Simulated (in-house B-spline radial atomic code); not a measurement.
**Se⁵⁺: density, ELF and screening along the radius**

Aim: the shell structure of Se⁵⁺ in the radial density, the electron localisation function and the screened nuclear charge, under several settings.

Method: several methods, spin-polarised, as named in each step; spherical all-electron atom at the radial basis limit. Code: in-house B-spline radial atomic code version 1.

## (1) What is computed

| Property | Result |
| --- | --- |
| element | selenium (Z = 34) |
| charge | +5 |
| electrons | 29 |
| configuration | [Ar] 3d10 4s1 |
| nucleus | point (non-relativistic runs) or finite (X2C runs) |

The outer shells:

[Ar] 3d10 4s1
```
[Ar] core
3d [↑↓][↑↓][↑↓][↑↓][↑↓]
4s [↑ ]
```

Where spins are not typed, each open shell is filled with up spins first.

## (2) LDA (VWN5), non-rel.

The run's settings:

```ini
Z = 34
electrons = 29.0
configuration = [Ar] 3d10 4s1
hamiltonian = nr
method = lda,vwn
spin_polarised = True
```

Run with:

```sh
python run_scf.py task.json out
```

task.json lists these runs, among others, and the program works through them in turn.

Results of the run (chosen fields of its result record, rounded):

```text
status: converged
scf [iteration, energy, orbital gradient]:
  - [1, -2379.94977967, 0.636]
  - [2, -2383.16098186, 0.783]
  - [3, -2391.63211934, 0.0847]
  - [4, -2391.76060874, 0.0166]
  - [5, -2391.76432272, 0.00277]
  - [6, -2391.76438294, 0.000162]
  - [7, -2391.76438311, 0.000152]
  - [8, -2391.76438349, 3.42e-06]
  - [9, -2391.76438349, 2e-07]
energy [hartree]: {"total": -2391.76438349, "kinetic": 2389.73437299, "nuclear": -5649.56240771, "coulomb": 949.79710842, "xc": -81.7334571874}
orbitals [hartree, bohr; first row names the columns]:
  - ["name", "occ", "eps", "<r>", "<r^2>", "<1/r>", "r_max", "density_at_nucleus", "spin_orbit_zeta"]
  - ["1s up", 1.0, -453.90695, 0.045048, 0.0027175, 33.457, 0.029749, 12113.0, "-"]
  - ["1s down", 1.0, -453.90177, 0.045048, 0.0027175, 33.457, 0.029749, 12113.0, "-"]
  - ["2s up", 1.0, -59.865332, 0.20028, 0.047219, 7.3937, 0.16841, 1177.1, "-"]
  - ["2s down", 1.0, -59.86221, 0.20028, 0.047219, 7.3936, 0.16841, 1177.0, "-"]
  - ["2p up", 3.0, -54.074504, 0.17289, 0.036534, 7.378, 0.13329, "-", 0.97852]
  - ["2p down", 3.0, -54.071228, 0.17289, 0.036534, 7.3779, 0.13329, "-", 0.97851]
  - ["3s up", 1.0, -10.073079, 0.58522, 0.39405, 2.4267, 0.51211, 185.26, "-"]
  - ["3s down", 1.0, -10.066079, 0.5848, 0.39336, 2.4279, 0.51211, 185.42, "-"]
  - ["3p up", 3.0, -8.0779091, 0.5932, 0.41236, 2.3157, 0.50408, "-", 0.13745]
  - ["3p down", 3.0, -8.0699676, 0.59247, 0.41112, 2.3178, 0.50405, "-", 0.13766]
  - ["3d up", 5.0, -4.52539, 0.61857, 0.4738, 2.0552, 0.44932, "-", 0.013234]
  - ["3d down", 5.0, -4.5141407, 0.61575, 0.46855, 2.061, 0.44905, "-", 0.013306]
  - ["4s up", 1.0, -2.7811896, 1.5532, 2.7113, 0.85845, 1.4111, 28.093, "-"]
sum_r [bohr^k]: {"-1": 166.1636, "1": 13.97987, "2": 11.00001}
density_at_nucleus [bohr^-3]: 26978.45
spin_density_at_nucleus [bohr^-3]: 28.12625
mass_velocity [hartree]: -103.8167
darwin [hartree]: 76.72669
radius_at_0.001 [bohr]: 2.673
radius_enclosing_fraction [bohr]: {"0.5": 0.4212, "0.9": 0.9397, "0.99": 1.851}
slater [hartree]:
  F0(3d up,3d up): 1.4837
  F2(3d up,3d up): 0.70713
  F4(3d up,3d up): 0.44411
  F0(3d up,3d down): 1.4866
  F2(3d up,3d down): 0.70905
  F4(3d up,3d down): 0.44542
  F0(3d up,4s up): 0.72873
  G2(3d up,4s up): 0.070503
  F0(3d down,3d down): 1.4896
  F2(3d down,3d down): 0.71099
  F4(3d down,3d down): 0.44675
  F0(3d down,4s up): 0.72915
  F0(4s up,4s up): 0.57842
```

Run time: 0.34 s. Hardware: 1 thread, shared host.

radius_at_0.001 is where the density falls to 0.001 electrons per bohr³.

The record's radial tables, every 2nd point:

```csv
r (bohr),4πr²n (1/bohr),ELF,screened charge r·V (e),reduced gradient s,4πr²(n↑−n↓)
0.00605,8.227,0.9994,33.01,0.4192,0.008474
0.00893,14.75,0.9989,32.55,0.4463,0.01496
0.0132,24.15,0.9977,31.89,0.4887,0.02361
0.0194,34.45,0.9928,31.00,0.5538,0.03076
0.0286,41.06,0.9632,29.80,0.6511,0.02846
0.0423,39.26,0.7474,28.23,0.7496,0.01084
0.0623,34.13,0.3241,26.23,0.6268,-0.001016
0.0919,39.16,0.4378,23.68,0.3081,0.03862
0.136,48.97,0.7688,20.58,0.3734,0.08630
0.200,39.47,0.6399,17.24,0.6033,0.008959
0.295,26.56,0.2506,13.71,0.4098,0.02249
0.435,32.09,0.6586,10.05,0.2530,0.1916
0.641,25.49,0.7637,7.135,0.5443,0.002525
0.946,8.858,0.4257,5.673,1.037,0.3186
1.40,2.000,0.1438,5.166,1.493,0.8917
2.06,0.4487,0.4931,5.022,2.639,0.3997
3.04,0.02964,0.7300,5.001,9.673,0.02925
4.48,0.0002024,0.3414,5.000,72.17,0.0002022
```

## (3) PBE, non-rel.

The run's settings:

```ini
Z = 34
electrons = 29.0
configuration = [Ar] 3d10 4s1
hamiltonian = nr
method = pbe,pbe
spin_polarised = True
```

From the record:

```text
status: converged
iterations: 9
energy [hartree]: {"total": -2394.8626683, "kinetic": 2393.54034601, "nuclear": -5653.69840408, "coulomb": 950.181833487, "xc": -84.8864437183}
orbitals [hartree, bohr; first row names the columns]:
  - ["name", "occ", "eps", "<r>"]
  - ["1s up", 1.0, -454.66373, 0.044992]
  - ["1s down", 1.0, -454.65936, 0.044992]
  - ["2s up", 1.0, -59.946618, 0.19997]
  - ["2s down", 1.0, -59.944069, 0.19997]
  - ["2p up", 3.0, -54.095223, 0.17275]
  - ["2p down", 3.0, -54.092374, 0.17276]
  - ["3s up", 1.0, -10.098874, 0.58408]
  - ["3s down", 1.0, -10.091064, 0.58362]
  - ["3p up", 3.0, -8.0837064, 0.59256]
  - ["3p down", 3.0, -8.0748783, 0.59178]
  - ["3d up", 5.0, -4.5125101, 0.61838]
  - ["3d down", 5.0, -4.5005362, 0.61563]
  - ["4s up", 1.0, -2.764994, 1.559]
sum_r [bohr^k]: {"-1": 166.2852, "1": 13.97629, "2": 11.00527}
```

Wall time 0.14 s (1 thread, shared host).

The record's radial tables, every 4th point:

```csv
r (bohr),4πr²n (1/bohr),ELF,screened charge r·V (e),reduced gradient s,4πr²(n↑−n↓)
0.00606,8.276,0.9994,33.00,0.4193,0.008354
0.0132,24.22,0.9977,31.89,0.4889,0.02320
0.0287,41.14,0.9627,29.78,0.6527,0.02780
0.0624,34.09,0.3221,26.22,0.6257,-0.001140
0.136,49.05,0.7697,20.58,0.3734,0.08453
0.296,26.45,0.2494,13.68,0.4048,0.02201
0.643,25.42,0.7632,7.112,0.5482,-0.001233
1.40,1.986,0.1427,5.168,1.492,0.8857
3.05,0.03052,0.7581,5.001,9.457,0.03017
```

## (4) Hartree-Fock, non-rel.

The run's settings:

```ini
Z = 34
electrons = 29.0
configuration = [Ar] 3d10 4s1
hamiltonian = nr
method = hf
spin_polarised = True
```

From the record:

```text
status: converged
iterations: 10
energy [hartree]: {"total": -2393.7436572, "kinetic": 2393.74364635, "nuclear": -5654.63825738, "coulomb": 951.0126659, "exact_exchange": -83.8617120752}
orbitals [hartree, bohr; first row names the columns]:
  - ["name", "occ", "eps", "<r>"]
  - ["1s up", 1.0, -463.46387, 0.044976]
  - ["1s down", 1.0, -463.45216, 0.044977]
  - ["2s up", 1.0, -63.219791, 0.19929]
  - ["2s down", 1.0, -63.204556, 0.19933]
  - ["2p up", 3.0, -56.820859, 0.17274]
  - ["2p down", 3.0, -56.815245, 0.17274]
  - ["3s up", 1.0, -11.452448, 0.58022]
  - ["3s down", 1.0, -11.416054, 0.58155]
  - ["3p up", 3.0, -9.1703939, 0.59122]
  - ["3p down", 3.0, -9.1559083, 0.59051]
  - ["3d up", 5.0, -5.1613588, 0.61441]
  - ["3d down", 5.0, -5.1520555, 0.61215]
  - ["4s up", 1.0, -2.929529, 1.589]
sum_r [bohr^k]: {"-1": 166.3129, "1": 13.95379, "2": 10.98712}
```

Wall time 0.21 s (1 thread, shared host).

Fields along the radius, from the same record (one point in 4):

```csv
r (bohr),4πr²n (1/bohr),ELF,screened charge r·V (e),reduced gradient s,4πr²(n↑−n↓)
0.00609,8.339,0.9994,33.00,0.4191,0.007890
0.0133,24.43,0.9977,31.88,0.4894,0.02192
0.0289,41.21,0.9619,29.76,0.6548,0.02599
0.0630,34.00,0.3154,26.16,0.6184,-0.00003
0.137,49.15,0.7743,20.51,0.3768,0.08027
0.299,26.28,0.2467,13.57,0.3898,0.03176
0.653,24.99,0.7608,7.001,0.5626,-0.009436
1.42,1.796,0.1267,5.162,1.522,0.8706
3.10,0.02921,0.8929,5.001,9.609,0.02904
```

## (5) revTPSS, non-rel.

The run's settings:

```ini
Z = 34
electrons = 29.0
configuration = [Ar] 3d10 4s1
hamiltonian = nr
method = revtpss,revtpss
spin_polarised = True
```

From the record:

```text
status: converged
iterations: 8
energy [hartree]: {"total": -2394.58065853, "kinetic": 2393.23430791, "nuclear": -5653.09769035, "coulomb": 949.875949887, "xc": -84.5932259866}
orbitals [hartree, bohr; first row names the columns]:
  - ["name", "occ", "eps", "<r>"]
  - ["1s up", 1.0, -455.41234, 0.04496]
  - ["1s down", 1.0, -455.40776, 0.044961]
  - ["2s up", 1.0, -60.07894, 0.19977]
  - ["2s down", 1.0, -60.076282, 0.19978]
  - ["2p up", 3.0, -54.116495, 0.17281]
  - ["2p down", 3.0, -54.113474, 0.17282]
  - ["3s up", 1.0, -10.160538, 0.58378]
  - ["3s down", 1.0, -10.154114, 0.58336]
  - ["3p up", 3.0, -8.1097939, 0.59291]
  - ["3p down", 3.0, -8.1019776, 0.59208]
  - ["3d up", 5.0, -4.5092985, 0.61871]
  - ["3d down", 5.0, -4.4971276, 0.6154]
  - ["4s up", 1.0, -2.7550732, 1.5598]
sum_r [bohr^k]: {"-1": 166.2676, "1": 13.97883, "2": 11.00607}
```

Wall time 0.23 s (1 thread, shared host).

Meta-GGA runs start from a PBE run whose iterations are not counted.

Fields along the radius, from the same record (one point in 4):

```csv
r (bohr),4πr²n (1/bohr),ELF,screened charge r·V (e),reduced gradient s,4πr²(n↑−n↓)
0.00606,8.281,0.9994,33.00,0.4191,0.008310
0.0132,24.24,0.9977,31.89,0.4887,0.02309
0.0287,41.15,0.9630,29.79,0.6531,0.02770
0.0625,34.02,0.3198,26.21,0.6252,-0.0006998
0.136,49.06,0.7706,20.58,0.3733,0.08404
0.296,26.41,0.2481,13.68,0.4041,0.01955
0.644,25.36,0.7629,7.103,0.5503,-0.007153
1.40,1.981,0.1416,5.168,1.491,0.8925
3.05,0.03033,0.7564,5.001,9.452,0.02998
```

## (6) r2SCAN0, non-rel.

The run's settings:

```ini
Z = 34
electrons = 29.0
configuration = [Ar] 3d10 4s1
hamiltonian = nr
method = r2scan0
spin_polarised = True
```

From the record:

```text
status: converged
iterations: 9
energy [hartree]: {"total": -2395.20000209, "kinetic": 2393.88946639, "nuclear": -5654.55868351, "coulomb": 950.747909666, "exact_exchange": -20.9538032954, "xc": -64.3248913312}
orbitals [hartree, bohr; first row names the columns]:
  - ["name", "occ", "eps", "<r>"]
  - ["1s up", 1.0, -457.75764, 0.044994]
  - ["1s down", 1.0, -457.75128, 0.044995]
  - ["2s up", 1.0, -61.130045, 0.19964]
  - ["2s down", 1.0, -61.12495, 0.19965]
  - ["2p up", 3.0, -55.047512, 0.17275]
  - ["2p down", 3.0, -55.044215, 0.17276]
  - ["3s up", 1.0, -10.599787, 0.58212]
  - ["3s down", 1.0, -10.585655, 0.58241]
  - ["3p up", 3.0, -8.4687172, 0.59171]
  - ["3p down", 3.0, -8.4594143, 0.5911]
  - ["3d up", 5.0, -4.7169293, 0.61677]
  - ["3d down", 5.0, -4.7056625, 0.61355]
  - ["4s up", 1.0, -2.8231283, 1.5664]
sum_r [bohr^k]: {"-1": 166.3105, "1": 13.95684, "2": 10.9682}
```

Wall time 0.32 s (1 thread, shared host).

Fields along the radius, from the same record (one point in 4):

```csv
r (bohr),4πr²n (1/bohr),ELF,screened charge r·V (e),reduced gradient s,4πr²(n↑−n↓)
0.00607,8.296,0.9994,33.00,0.4191,0.008286
0.0132,24.22,0.9977,31.89,0.4885,0.02297
0.0288,41.18,0.9622,29.77,0.6537,0.02760
0.0626,34.05,0.3193,26.20,0.6237,0.0001804
0.136,49.09,0.7708,20.57,0.3731,0.08498
0.297,26.33,0.2467,13.64,0.4003,0.02389
0.646,25.35,0.7626,7.071,0.5526,-0.008772
1.41,1.890,0.1355,5.163,1.504,0.8865
3.06,0.02928,0.7893,5.001,9.716,0.02903
```

## (7) The runs side by side

| run | total energy (hartree) | highest level (eV) | radius holding 50 / 90 / 99 % (bohr) | radius at n = 0.001 (bohr) | ELF minima on the full grid (bohr) |
| --- | --- | --- | --- | --- | --- |
| LDA (VWN5), non-rel. | -2391.7644 | -75.680 | 0.421 / 0.940 / 1.85 | 2.67 | 0.076, 0.29, 1.4 |
| PBE, non-rel. | -2394.8627 | -75.239 | 0.421 / 0.938 / 1.86 | 2.68 | 0.076, 0.30, 1.4 |
| Hartree-Fock, non-rel. | -2393.7437 | -79.717 | 0.422 / 0.931 / 1.87 | 2.71 | 0.077, 0.30, 1.4 |
| revTPSS, non-rel. | -2394.5807 | -74.969 | 0.422 / 0.938 / 1.86 | 2.68 | 0.076, 0.30, 1.4 |
| r2SCAN0, non-rel. | -2395.2000 | -76.821 | 0.422 / 0.934 / 1.86 | 2.68 | 0.076, 0.30, 1.4 |

In the first run ELF has 3 minima on the grid, which mark the borders between shells. On the record's full grid the screened charge (r times the electrostatic potential) falls from 33.9 near the nucleus to 5.00 at 5.4 bohr; far out it tends to the net charge, 5. The grid is coarse (about 22 % a step), so the places of minima are rough.
